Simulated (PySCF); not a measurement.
**NaHg at other levels of theory**

What do other methods print for NaHg?

Program: PySCF 2.14.0. Level of theory: method and basis as typed in the scripts. These are calculated values, not measurements.

6 further runs of the same task are left out: 6 that didn't finish.

### 1 Starting geometry

NaHg: 2 atoms, charge 0, spin multiplicity 2.

Bond lengths: Na1–Hg2 2.803 Å.

### 2 The base run

File input.py:

```python
from pyscf import gto, scf, mcscf

mol = gto.M(
    atom='Na 0 0 0; Hg 0 0 2.803',
    basis='def2-svp',
    ecp={'Hg': 'def2-svp'},
    charge=0,
    spin=1,
    verbose=4,
)
mf = scf.ROHF(mol)
mf.kernel()
mc = mcscf.CASSCF(mf, 5, 5)
mc.kernel()
mc.analyze()
mf.dip_moment()
print('orbital energies (hartree):', mf.mo_energy[..., max(0, mol.nelec[1]-3):mol.nelec[0]+3].round(4))
```

Run with:

```
$ OMP_NUM_THREADS=1 python input.py
```

The program printed:

```text
PySCF version 2.14.0

[INPUT] verbose = 4
[INPUT] num. atoms = 2
[INPUT] num. electrons = 31
[INPUT] charge = 0
[INPUT] spin (= nelec alpha-beta = 2S) = 1
[INPUT] symmetry False subgroup None
[INPUT] Mole.unit = angstrom
[INPUT] Symbol           X                Y                Z      unit          X                Y                Z       unit  Magmom
[INPUT]  1 Na     0.000000000000   0.000000000000   0.000000000000 AA    0.000000000000   0.000000000000   0.000000000000 Bohr   0.0
[INPUT]  2 Hg     0.000000000000   0.000000000000   2.803000000000 AA    0.000000000000   0.000000000000   5.296902327156 Bohr   0.0

nuclear repulsion = 41.5337090268998
number of shells = 19
number of NR pGTOs = 90
number of NR cGTOs = 47
basis = def2-svp
ecp = {'Hg': 'def2-svp'}

******** <class 'pyscf.scf.rohf.ROHF'> ********
method = ROHF
initial guess = minao
damping factor = 0
level_shift factor = 0
DIIS = <class 'pyscf.scf.diis.CDIIS'>
diis_start_cycle = 1
diis_space = 8
diis_damp = 0
SCF conv_tol = 1e-09
SCF conv_tol_grad = None
SCF max_cycles = 50
direct_scf = True
direct_scf_tol = 1e-13
num. doubly occ = 15  num. singly occ = 1
Set gradient conv threshold to 3.16228e-05
init E= -302.160308556506
  HOMO = -0.408402452646658  LUMO = -0.370106382279434  gap/eV = 1.04209
cycle= 1 E= -313.846554081748  delta_E= -11.7  |g|= 1.38  |ddm|= 11.3
  HOMO = -0.0139652755392703  LUMO = 0.0631261838395567  gap/eV = 2.09777
cycle= 2 E= -314.11544295803  delta_E= -0.269  |g|= 0.995  |ddm|= 3.28
  HOMO = -0.0354846936302096  LUMO = 0.04377410082835  gap/eV = 2.15674
cycle= 3 E= -314.324670165849  delta_E= -0.209  |g|= 0.0579  |ddm|=  1.1
  HOMO = -0.0626851281915037  LUMO = 0.0430464651684455  gap/eV = 2.87710
cycle= 4 E= -314.327260947368  delta_E= -0.00259  |g|= 0.0243  |ddm|= 0.402
  HOMO = -0.0613259455615065  LUMO = 0.0460106952585574  gap/eV = 2.92078
cycle= 5 E= -314.32769204219  delta_E= -0.000431  |g|= 0.0112  |ddm|= 0.106
  HOMO = -0.0602266805846767  LUMO = 0.0481385031057364  gap/eV = 2.94877
cycle= 6 E= -314.327828453805  delta_E= -0.000136  |g|= 0.00265  |ddm|= 0.0999
  HOMO = -0.060313542447588  LUMO = 0.0479306900952802  gap/eV = 2.94548
cycle= 7 E= -314.327835046848  delta_E= -6.59e-06  |g|= 0.000612  |ddm|= 0.0162
  HOMO = -0.0604704610092242  LUMO = 0.0479556723108937  gap/eV = 2.95043
cycle= 8 E= -314.327835294005  delta_E= -2.47e-07  |g|= 7.65e-05  |ddm|= 0.00192
  HOMO = -0.0604709905246921  LUMO = 0.0479729194660978  gap/eV = 2.95091
cycle= 9 E= -314.327835304991  delta_E= -1.1e-08  |g|= 1.8e-05  |ddm|= 0.000438
  HOMO = -0.0604757281918324  LUMO = 0.0479765422936619  gap/eV = 2.95114
cycle= 10 E= -314.327835305726  delta_E= -7.35e-10  |g|= 3.68e-06  |ddm|= 0.000144
  HOMO = -0.0604766602818501  LUMO = 0.0479773815915379  gap/eV = 2.95118
Extra cycle  E= -314.327835305768  delta_E= -4.18e-11  |g|= 1.83e-06  |ddm|= 2.16e-05
converged SCF energy = -314.327835305768

******** <class 'pyscf.mcscf.mc1step.CASSCF'> ********
CAS (3e+2e, 5o), ncore = 13, nvir = 29
max_cycle_macro = 50
max_cycle_micro = 4
conv_tol = 1e-07
conv_tol_grad = None
orbital rotation max_stepsize = 0.02
orbital rotation threshold for CI restart = 0.01
augmented hessian ah_max_cycle = 30
augmented hessian ah_conv_tol = 1e-12
augmented hessian ah_linear dependence = 1e-14
augmented hessian ah_level shift = 1e-08
augmented hessian ah_start_tol = 2.5
augmented hessian ah_start_cycle = 3
augmented hessian ah_grad_trust_region = 3
kf_trust_region = 3
kf_interval = 4
ci_response_space = 4
ci_grad_trust_region = 3
with_dep4 0
natorb = False
canonicalization = True
sorting_mo_energy = False
ao2mo_level = 2
internal_rotation = False
******** <class 'pyscf.fci.direct_spin1.FCISolver'> ********
max. cycles = 50
conv_tol = 1e-08
davidson only = False
linear dependence = 1e-12
level shift = 0.001
max iter space = 12
nroots = 1
pspace_size = 400
spin = None
CASCI E = -314.332667433173  S^2 = 0.7500000
Set conv_tol_grad to 0.000316228
macro iter   1 ( 21 JK    4 micro), CASSCF E = -314.344278677162  dE = -1.16112440e-02  S^2 = 0.7500000
               |grad[o]|=0.00977  |grad[c]|=0.0195  |ddm|=0.0281  |maxRot[o]|=0.308
macro iter   2 ( 17 JK    4 micro), CASSCF E = -314.347064114713  dE = -2.78543755e-03  S^2 = 0.7500000
               |grad[o]|=0.0111  |grad[c]|=0.0215  |ddm|=0.0166  |maxRot[o]|=0.218
macro iter   3 ( 17 JK    4 micro), CASSCF E = -314.347396029636  dE = -3.31914923e-04  S^2 = 0.7500000
               |grad[o]|=0.011  |grad[c]|=0.0031  |ddm|=0.005  |maxRot[o]|= 0.05
macro iter   4 (  7 JK    2 micro), CASSCF E = -314.347404146211  dE = -8.11657452e-06  S^2 = 0.7500000
               |grad[o]|=0.000836  |grad[c]|=0.00159  |ddm|=0.000517  |maxRot[o]|=0.00992
macro iter   5 (  7 JK    2 micro), CASSCF E = -314.347405262375  dE = -1.11616407e-06  S^2 = 0.7500000
               |grad[o]|=0.000305  |grad[c]|=0.00021  |ddm|=0.000174  |maxRot[o]|=0.0029
macro iter   6 (  3 JK    1 micro), CASSCF E = -314.347405283218  dE = -2.08428901e-08  S^2 = 0.7500000
               |grad[o]|=3.34e-05  |grad[c]|=8.83e-05  |ddm|=3.5e-05  |maxRot[o]|=0.000284
1-step CASSCF converged in   6 macro ( 72 JK  17 micro) steps
CASSCF canonicalization
Density matrix diagonal elements [1.99173342 1.9762888  0.99976558 0.0161061  0.0161061 ]
CASSCF energy = -314.347405283218
CASCI E = -314.347405283218  E(CI) = -5.48530685757083  S^2 = 0.7500000
Natural occ [1.99173342 1.97632159 0.99973279 0.0161061  0.0161061 ]
Natural orbital (expansion on meta-Lowdin AOs) in CAS space
               #1        #2        #3        #4        #5
0 Na 1s          0.00000   0.00058   0.00105   0.00000  -0.00000
0 Na 2s          0.00000   0.00340   0.00985  -0.00000   0.00000
0 Na 3s          0.00000   0.21316   0.94762  -0.00000   0.00000
0 Na 4s          0.00000   0.01637   0.01205  -0.00000   0.00000
0 Na 2px         0.00000  -0.00000   0.00000   0.00013   0.00074
0 Na 2py        -0.00000   0.00000  -0.00000   0.00074  -0.00013
0 Na 2pz         0.00000   0.00185  -0.00229  -0.00000   0.00000
0 Na 3px         0.00000  -0.00000   0.00000   0.04008   0.22936
0 Na 3py        -0.00000   0.00000  -0.00000   0.23675  -0.04137
0 Na 3pz        -0.00000   0.00215  -0.01048   0.00000  -0.00000
0 Na 3dxy        0.03365   0.00000  -0.00000  -0.00000   0.00000
0 Na 3dyz       -0.00000   0.00000  -0.00000   0.23947  -0.04184
0 Na 3dz^2      -0.00000  -0.02331   0.05521   0.00000  -0.00000
0 Na 3dxz        0.00000  -0.00000   0.00000   0.03958   0.22653
0 Na 3dx2-y2     0.03272  -0.00000   0.00000  -0.00000   0.00000
1 Hg 5s          0.00000   0.02814  -0.00692   0.00000  -0.00000
1 Hg 6s          0.00000   0.90991  -0.24600  -0.00000   0.00000
1 Hg 7s          0.00000   0.00304  -0.13567  -0.00000   0.00000
1 Hg 8s         -0.00000   0.03265  -0.04504  -0.00000   0.00000
1 Hg 9s         -0.00000  -0.00047   0.01459   0.00000  -0.00000
1 Hg 10s         0.00000  -0.07249  -0.01294  -0.00000   0.00000
1 Hg 5px        -0.00000   0.00000  -0.00000   0.02971   0.17000
1 Hg 5py         0.00000  -0.00000   0.00000   0.17000  -0.02971
1 Hg 5pz         0.00000   0.00116   0.07436  -0.00000   0.00000
1 Hg 6px        -0.00000   0.00000   0.00000   0.13947   0.79819
1 Hg 6py        -0.00000   0.00000  -0.00000   0.79341  -0.13864
1 Hg 6pz        -0.00000  -0.06460  -0.08482  -0.00000   0.00000
1 Hg 7px        -0.00000   0.00000   0.00000   0.06437   0.36847
1 Hg 7py         0.00000  -0.00000  -0.00000   0.35752  -0.06246
1 Hg 7pz        -0.00000  -0.09840  -0.05249  -0.00000   0.00000
1 Hg 5dxy       -0.00000  -0.29608  -0.04063   0.00000  -0.00000
1 Hg 5dyz       -0.00000   0.00000   0.00000   0.00203   0.01160
1 Hg 5dz^2       0.46679  -0.00000  -0.00000   0.00000  -0.00000
1 Hg 5dxz        0.72088   0.00000   0.00000   0.00000  -0.00000
1 Hg 5dx2-y2     0.00000  -0.00000  -0.00000   0.01157  -0.00202
1 Hg 6dxy       -0.00000  -0.13094  -0.01005   0.00000  -0.00000
1 Hg 6dyz        0.00000  -0.00000   0.00000   0.00313   0.01791
1 Hg 6dz^2      -0.27893   0.00000  -0.00000   0.00000  -0.00000
1 Hg 6dxz        0.42713   0.00000  -0.00000  -0.00000   0.00000
1 Hg 6dx2-y2    -0.00000   0.00000  -0.00000  -0.07897   0.01380
1 Hg 5f-3        0.00040   0.00000  -0.00000  -0.00000   0.00000
1 Hg 5f-2       -0.00000   0.00000   0.00000   0.15908  -0.02780
1 Hg 5f-1        0.00000   0.00097  -0.00048  -0.00000   0.00000
1 Hg 5f+0       -0.00000   0.00000   0.00000  -0.02771  -0.15853
1 Hg 5f+1        0.00012  -0.00000   0.00000  -0.00000   0.00000
1 Hg 5f+2       -0.00000  -0.00000   0.00000   0.16659  -0.11194
1 Hg 5f+3        0.00000  -0.00000   0.00000  -0.11194  -0.16659
<mo_coeff-mcscf|mo_coeff-hf>  1      1        1.00000000
<mo_coeff-mcscf|mo_coeff-hf>  2      2        0.99999512
<mo_coeff-mcscf|mo_coeff-hf>  3      3        0.99999778
<mo_coeff-mcscf|mo_coeff-hf>  4      4       -0.46604102
<mo_coeff-mcscf|mo_coeff-hf>  4      5        0.88476136
<mo_coeff-mcscf|mo_coeff-hf>  5      4        0.88476136
<mo_coeff-mcscf|mo_coeff-hf>  5      5        0.46604102
<mo_coeff-mcscf|mo_coeff-hf>  6      6        0.99999994
<mo_coeff-mcscf|mo_coeff-hf>  7      7        0.99999519
<mo_coeff-mcscf|mo_coeff-hf>  8      9        0.95883511
<mo_coeff-mcscf|mo_coeff-hf>  9      8        0.95883511
<mo_coeff-mcscf|mo_coeff-hf>  10     11       0.98061779
<mo_coeff-mcscf|mo_coeff-hf>  11     12       0.98061779
<mo_coeff-mcscf|mo_coeff-hf>  12     13       0.99784101
<mo_coeff-mcscf|mo_coeff-hf>  13     10       0.94676280
<mo_coeff-mcscf|mo_coeff-hf>  14     14       0.99782600
<mo_coeff-mcscf|mo_coeff-hf>  15     15       0.94669215
<mo_coeff-mcscf|mo_coeff-hf>  16     16       0.99997544
<mo_coeff-mcscf|mo_coeff-hf>  17     17       0.67610620
<mo_coeff-mcscf|mo_coeff-hf>  17     35       0.49102184
<mo_coeff-mcscf|mo_coeff-hf>  18     18       0.67610620
<mo_coeff-mcscf|mo_coeff-hf>  18     36       0.49102184
<mo_coeff-mcscf|mo_coeff-hf>  19     19       0.99998774
<mo_coeff-mcscf|mo_coeff-hf>  20     18       0.53958064
<mo_coeff-mcscf|mo_coeff-hf>  20     21       0.73048829
<mo_coeff-mcscf|mo_coeff-hf>  21     17       0.53958064
<mo_coeff-mcscf|mo_coeff-hf>  21     20       0.73048829
<mo_coeff-mcscf|mo_coeff-hf>  22     22       0.99999571
<mo_coeff-mcscf|mo_coeff-hf>  23     23       0.99996325
<mo_coeff-mcscf|mo_coeff-hf>  24     24       0.99998168
<mo_coeff-mcscf|mo_coeff-hf>  25     26       0.98977001
<mo_coeff-mcscf|mo_coeff-hf>  26     25       0.98976925
<mo_coeff-mcscf|mo_coeff-hf>  27     28       0.99152270
<mo_coeff-mcscf|mo_coeff-hf>  28     27       0.99152270
<mo_coeff-mcscf|mo_coeff-hf>  29     29       0.99999436
<mo_coeff-mcscf|mo_coeff-hf>  30     30       0.90582259
<mo_coeff-mcscf|mo_coeff-hf>  30     31      -0.42365681
<mo_coeff-mcscf|mo_coeff-hf>  31     30       0.42365061
<mo_coeff-mcscf|mo_coeff-hf>  31     31       0.90580934
<mo_coeff-mcscf|mo_coeff-hf>  32     34       0.81583462
<mo_coeff-mcscf|mo_coeff-hf>  33     33       0.81583462
<mo_coeff-mcscf|mo_coeff-hf>  34     32       0.99998372
<mo_coeff-mcscf|mo_coeff-hf>  35     34       0.52316996
<mo_coeff-mcscf|mo_coeff-hf>  35     35       0.67257430
<mo_coeff-mcscf|mo_coeff-hf>  36     33       0.52316996
<mo_coeff-mcscf|mo_coeff-hf>  36     36       0.67257430
<mo_coeff-mcscf|mo_coeff-hf>  37     37       0.99999949
<mo_coeff-mcscf|mo_coeff-hf>  38     40       0.67177671
<mo_coeff-mcscf|mo_coeff-hf>  38     43      -0.46613311
<mo_coeff-mcscf|mo_coeff-hf>  39     41       0.67177671
<mo_coeff-mcscf|mo_coeff-hf>  39     44      -0.46613311
<mo_coeff-mcscf|mo_coeff-hf>  40     38      -0.49907100
<mo_coeff-mcscf|mo_coeff-hf>  40     39       0.86656110
<mo_coeff-mcscf|mo_coeff-hf>  41     38       0.86656110
<mo_coeff-mcscf|mo_coeff-hf>  41     39       0.49907100
<mo_coeff-mcscf|mo_coeff-hf>  42     42       0.99999972
<mo_coeff-mcscf|mo_coeff-hf>  43     41       0.51887445
<mo_coeff-mcscf|mo_coeff-hf>  43     43       0.42925601
<mo_coeff-mcscf|mo_coeff-hf>  43     44       0.68509267
<mo_coeff-mcscf|mo_coeff-hf>  44     40       0.51887445
<mo_coeff-mcscf|mo_coeff-hf>  44     43       0.68509267
<mo_coeff-mcscf|mo_coeff-hf>  44     44      -0.42925601
<mo_coeff-mcscf|mo_coeff-hf>  45     45       0.99999990
<mo_coeff-mcscf|mo_coeff-hf>  46     46       1.00000000
<mo_coeff-mcscf|mo_coeff-hf>  47     47       1.00000000
** Largest CI components **
  [alpha occ-orbitals] [beta occ-orbitals]            CI coefficient
  [0 1 2]              [0 1]                          -0.991904831242
 ** Mulliken pop on meta-lowdin orthogonal AOs  **
 ** Mulliken pop  **
pop of  0 Na 1s           2.00000
pop of  0 Na 2s           1.99973
pop of  0 Na 3s           1.03568
pop of  0 Na 4s           0.02688
pop of  0 Na 2px          1.99998
pop of  0 Na 2py          1.99998
pop of  0 Na 2pz          1.99991
pop of  0 Na 3px          0.03389
pop of  0 Na 3py          0.01898
pop of  0 Na 3pz          0.01908
pop of  0 Na 3dxy         0.00319
pop of  0 Na 3dyz         0.03844
pop of  0 Na 3dz^2        0.03133
pop of  0 Na 3dxz         0.08228
pop of  0 Na 3dx2-y2      0.00712
pop of  1 Hg 5s           1.78113
pop of  1 Hg 6s           1.89606
pop of  1 Hg 7s           0.02340
pop of  1 Hg 8s           0.04527
pop of  1 Hg 9s           0.00113
pop of  1 Hg 10s          0.18795
pop of  1 Hg 5px          1.65564
pop of  1 Hg 5py          1.65564
pop of  1 Hg 5pz          1.66584
pop of  1 Hg 6px          0.23120
pop of  1 Hg 6py          0.22846
pop of  1 Hg 6pz          0.25893
pop of  1 Hg 7px          0.14376
pop of  1 Hg 7py          0.12182
pop of  1 Hg 7pz          0.19822
pop of  1 Hg 5dxy         1.46988
pop of  1 Hg 5dyz         1.46952
pop of  1 Hg 5dz^2        1.47404
pop of  1 Hg 5dxz         1.47673
pop of  1 Hg 5dx2-y2      1.47898
pop of  1 Hg 6dxy         0.33563
pop of  1 Hg 6dyz         0.39875
pop of  1 Hg 6dz^2        0.51639
pop of  1 Hg 6dxz         0.51426
pop of  1 Hg 6dx2-y2      0.47273
pop of  1 Hg 5f-3         0.00000
pop of  1 Hg 5f-2         0.00042
pop of  1 Hg 5f-1         0.00000
pop of  1 Hg 5f+0         0.00044
pop of  1 Hg 5f+1         0.00000
pop of  1 Hg 5f+2         0.00065
pop of  1 Hg 5f+3         0.00065
 ** Mulliken atomic charges  **
charge of    0Na =     -0.29647
charge of    1Hg =      0.29647
Mulliken spin population analysis on meta-Lowdin AOs:
 ** Mulliken pop on meta-lowdin orthogonal AOs  **
 ** Mulliken pop  **
pop of  0 Na 1s           0.00000
pop of  0 Na 2s           0.00010
pop of  0 Na 3s           0.89918
pop of  0 Na 4s           0.00015
pop of  0 Na 2px          0.00000
pop of  0 Na 2py         -0.00000
pop of  0 Na 2pz          0.00001
pop of  0 Na 3px          0.00000
pop of  0 Na 3py          0.00000
pop of  0 Na 3pz          0.00011
pop of  0 Na 3dxy         0.00000
pop of  0 Na 3dyz         0.00000
pop of  0 Na 3dz^2        0.00304
pop of  0 Na 3dxz         0.00000
pop of  0 Na 3dx2-y2      0.00000
pop of  1 Hg 5s           0.00005
pop of  1 Hg 6s           0.05910
pop of  1 Hg 7s           0.01840
pop of  1 Hg 8s           0.00202
pop of  1 Hg 9s           0.00021
pop of  1 Hg 10s          0.00018
pop of  1 Hg 5px          0.00000
pop of  1 Hg 5py          0.00000
pop of  1 Hg 5pz          0.00553
pop of  1 Hg 6px          0.00000
pop of  1 Hg 6py          0.00000
pop of  1 Hg 6pz          0.00723
pop of  1 Hg 7px          0.00000
pop of  1 Hg 7py          0.00000
pop of  1 Hg 7pz          0.00279
pop of  1 Hg 5dxy         0.00176
pop of  1 Hg 5dyz        -0.00000
pop of  1 Hg 5dz^2        0.00001
pop of  1 Hg 5dxz         0.00002
pop of  1 Hg 5dx2-y2     -0.00000
pop of  1 Hg 6dxy         0.00011
pop of  1 Hg 6dyz         0.00000
pop of  1 Hg 6dz^2        0.00000
pop of  1 Hg 6dxz         0.00001
pop of  1 Hg 6dx2-y2      0.00000
pop of  1 Hg 5f-3         0.00000
pop of  1 Hg 5f-2         0.00000
pop of  1 Hg 5f-1         0.00000
pop of  1 Hg 5f+0         0.00000
pop of  1 Hg 5f+1         0.00000
pop of  1 Hg 5f+2         0.00000
pop of  1 Hg 5f+3         0.00000
 ** Mulliken atomic charges  **
charge of    0Na =     10.09742
charge of    1Hg =     19.90258
spop of 0 Na 1s         0.00000
spop of 0 Na 2s         0.00010
spop of 0 Na 3s         0.89918
spop of 0 Na 4s         0.00015
spop of 0 Na 2px        0.00000
spop of 0 Na 2py       -0.00000
spop of 0 Na 2pz        0.00001
spop of 0 Na 3px        0.00000
spop of 0 Na 3py        0.00000
spop of 0 Na 3pz        0.00011
spop of 0 Na 3dxy       0.00000
spop of 0 Na 3dyz       0.00000
spop of 0 Na 3dz^2      0.00304
spop of 0 Na 3dxz       0.00000
spop of 0 Na 3dx2-y2    0.00000
spop of 1 Hg 5s         0.00005
spop of 1 Hg 6s         0.05910
spop of 1 Hg 7s         0.01840
spop of 1 Hg 8s         0.00202
spop of 1 Hg 9s         0.00021
spop of 1 Hg 10s        0.00018
spop of 1 Hg 5px        0.00000
spop of 1 Hg 5py        0.00000
spop of 1 Hg 5pz        0.00553
spop of 1 Hg 6px        0.00000
spop of 1 Hg 6py        0.00000
spop of 1 Hg 6pz        0.00723
spop of 1 Hg 7px        0.00000
spop of 1 Hg 7py        0.00000
spop of 1 Hg 7pz        0.00279
spop of 1 Hg 5dxy       0.00176
spop of 1 Hg 5dyz      -0.00000
spop of 1 Hg 5dz^2      0.00001
spop of 1 Hg 5dxz       0.00002
spop of 1 Hg 5dx2-y2   -0.00000
spop of 1 Hg 6dxy       0.00011
spop of 1 Hg 6dyz       0.00000
spop of 1 Hg 6dz^2      0.00000
spop of 1 Hg 6dxz       0.00001
spop of 1 Hg 6dx2-y2    0.00000
spop of 1 Hg 5f-3       0.00000
spop of 1 Hg 5f-2       0.00000
spop of 1 Hg 5f-1       0.00000
spop of 1 Hg 5f+0       0.00000
spop of 1 Hg 5f+1       0.00000
spop of 1 Hg 5f+2       0.00000
spop of 1 Hg 5f+3       0.00000
Mulliken atomic spins:
spin of  0Na =      0.90258
spin of  1Hg =      0.09742
Dipole moment(X, Y, Z, Debye):  0.00000,  0.00000,  1.99885
orbital energies (hartree): [-0.6281 -0.6281 -0.3603 -0.0605  0.048   0.048   0.0659]
```

It took 4.4 s on 1 thread of Arm Neoverse N1, shared host; peak memory 0.13 GiB.

In short: E(SCF) = -314.327835 Eh, 10 cycles, E(CAS) − E(SCF) = -0.01957 Eh, μ = 2.00 D (of the SCF density).

The bond length is a typed value, not an optimised one.

Natural occupations of the active orbitals: 1.99, 1.98, 1.00, 0.02, 0.02. All lie within 0.1 of a whole number.

### 3 MP2 (UHF)

Run 1 changes step after the SCF: casscf → mp2; SCF type: ROHF → UHF; frozen orbitals: none → 1.

File input.py:

```python
from pyscf import gto, scf, mp

mol = gto.M(
    atom='Na 0 0 0; Hg 0 0 2.803',
    basis='def2-svp',
    ecp={'Hg': 'def2-svp'},
    charge=0,
    spin=1,
    verbose=4,
)
mf = scf.UHF(mol)
mf.kernel()
mp.MP2(mf, frozen=1).kernel()
mf.dip_moment()
print('orbital energies (hartree):', [e[max(0, n-3):n+3].round(4) for e, n in zip(mf.mo_energy, mol.nelec)])
```

Run with:

```
$ OMP_NUM_THREADS=1 python input.py
```

The program printed:

```text
[... 20 set-up lines left out, the same as in an earlier log ...]
******** <class 'pyscf.scf.uhf.UHF'> ********
method = UHF
[... 12 set-up lines left out, the same as in an earlier log ...]
number electrons alpha = 16  beta = 15
[... 1 set-up line left out, the same as in an earlier log ...]
init E= -302.160308556506
[... the frontier-level lines of each cycle are left out ...]

cycle= 1 E= -313.846554081748  delta_E= -11.7  |g|= 0.995  |ddm|= 11.3
cycle= 2 E= -314.151844027687  delta_E= -0.305  |g|= 0.665  |ddm|= 2.98
cycle= 3 E= -314.32030933676  delta_E= -0.168  |g|= 0.0393  |ddm|= 0.79
cycle= 4 E= -314.325230788246  delta_E= -0.00492  |g|= 0.0213  |ddm|= 0.212
cycle= 5 E= -314.327029739105  delta_E= -0.0018  |g|= 0.013  |ddm|= 0.101
cycle= 6 E= -314.32814054377  delta_E= -0.00111  |g|= 0.00562  |ddm|= 0.113
cycle= 7 E= -314.328418254492  delta_E= -0.000278  |g|= 0.0026  |ddm|= 0.0675
cycle= 8 E= -314.328476288849  delta_E= -5.8e-05  |g|= 0.00138  |ddm|= 0.0345
cycle= 9 E= -314.328491631988  delta_E= -1.53e-05  |g|= 0.000499  |ddm|= 0.0222
cycle= 10 E= -314.328493169269  delta_E= -1.54e-06  |g|= 0.000218  |ddm|= 0.00686
cycle= 11 E= -314.328493401308  delta_E= -2.32e-07  |g|= 4.05e-05  |ddm|= 0.00294
cycle= 12 E= -314.328493409069  delta_E= -7.76e-09  |g|= 1.42e-05  |ddm|= 0.000603
cycle= 13 E= -314.328493409589  delta_E= -5.2e-10  |g|= 2e-06  |ddm|= 0.000115
Extra cycle  E= -314.328493409599  delta_E= -9.66e-12  |g|= 9.98e-07  |ddm|= 9.43e-06
converged SCF energy = -314.328493409599  <S^2> = 0.75826709  2S+1 = 2.0082501

******** <class 'pyscf.mp.ump2.UMP2'> ********
nocc = (np.int64(15), np.int64(14)), nmo = (46, 46)
frozen orbitals 1
E(UMP2) = -314.709891675345  E_corr = -0.381398265746265
E(SCS-UMP2) = -314.669446772256  E_corr = -0.340953362656835
E_corr(same-spin) = -0.134682180275404
E_corr(oppo-spin) = -0.246716085470861
Dipole moment(X, Y, Z, Debye):  0.00000,  0.00000,  1.69550
orbital energies (hartree): [array([-0.627 , -0.3655, -0.1622,  0.0389,  0.0389,  0.0497]), array([-0.6268, -0.6268, -0.3535,  0.0281,  0.0562,  0.0562])]
```

It took 2 s on 1 thread of Arm Neoverse N1, shared host; peak memory 0.13 GiB.

This run: E(SCF) = -314.328493 Eh (-0.0179 eV from the base), 13 cycles, E(MP2) − E(SCF) = -0.38140 Eh, ⟨S²⟩ = 0.758, μ = 1.70 D (of the SCF density).

(Continued in part 2 of 3.)
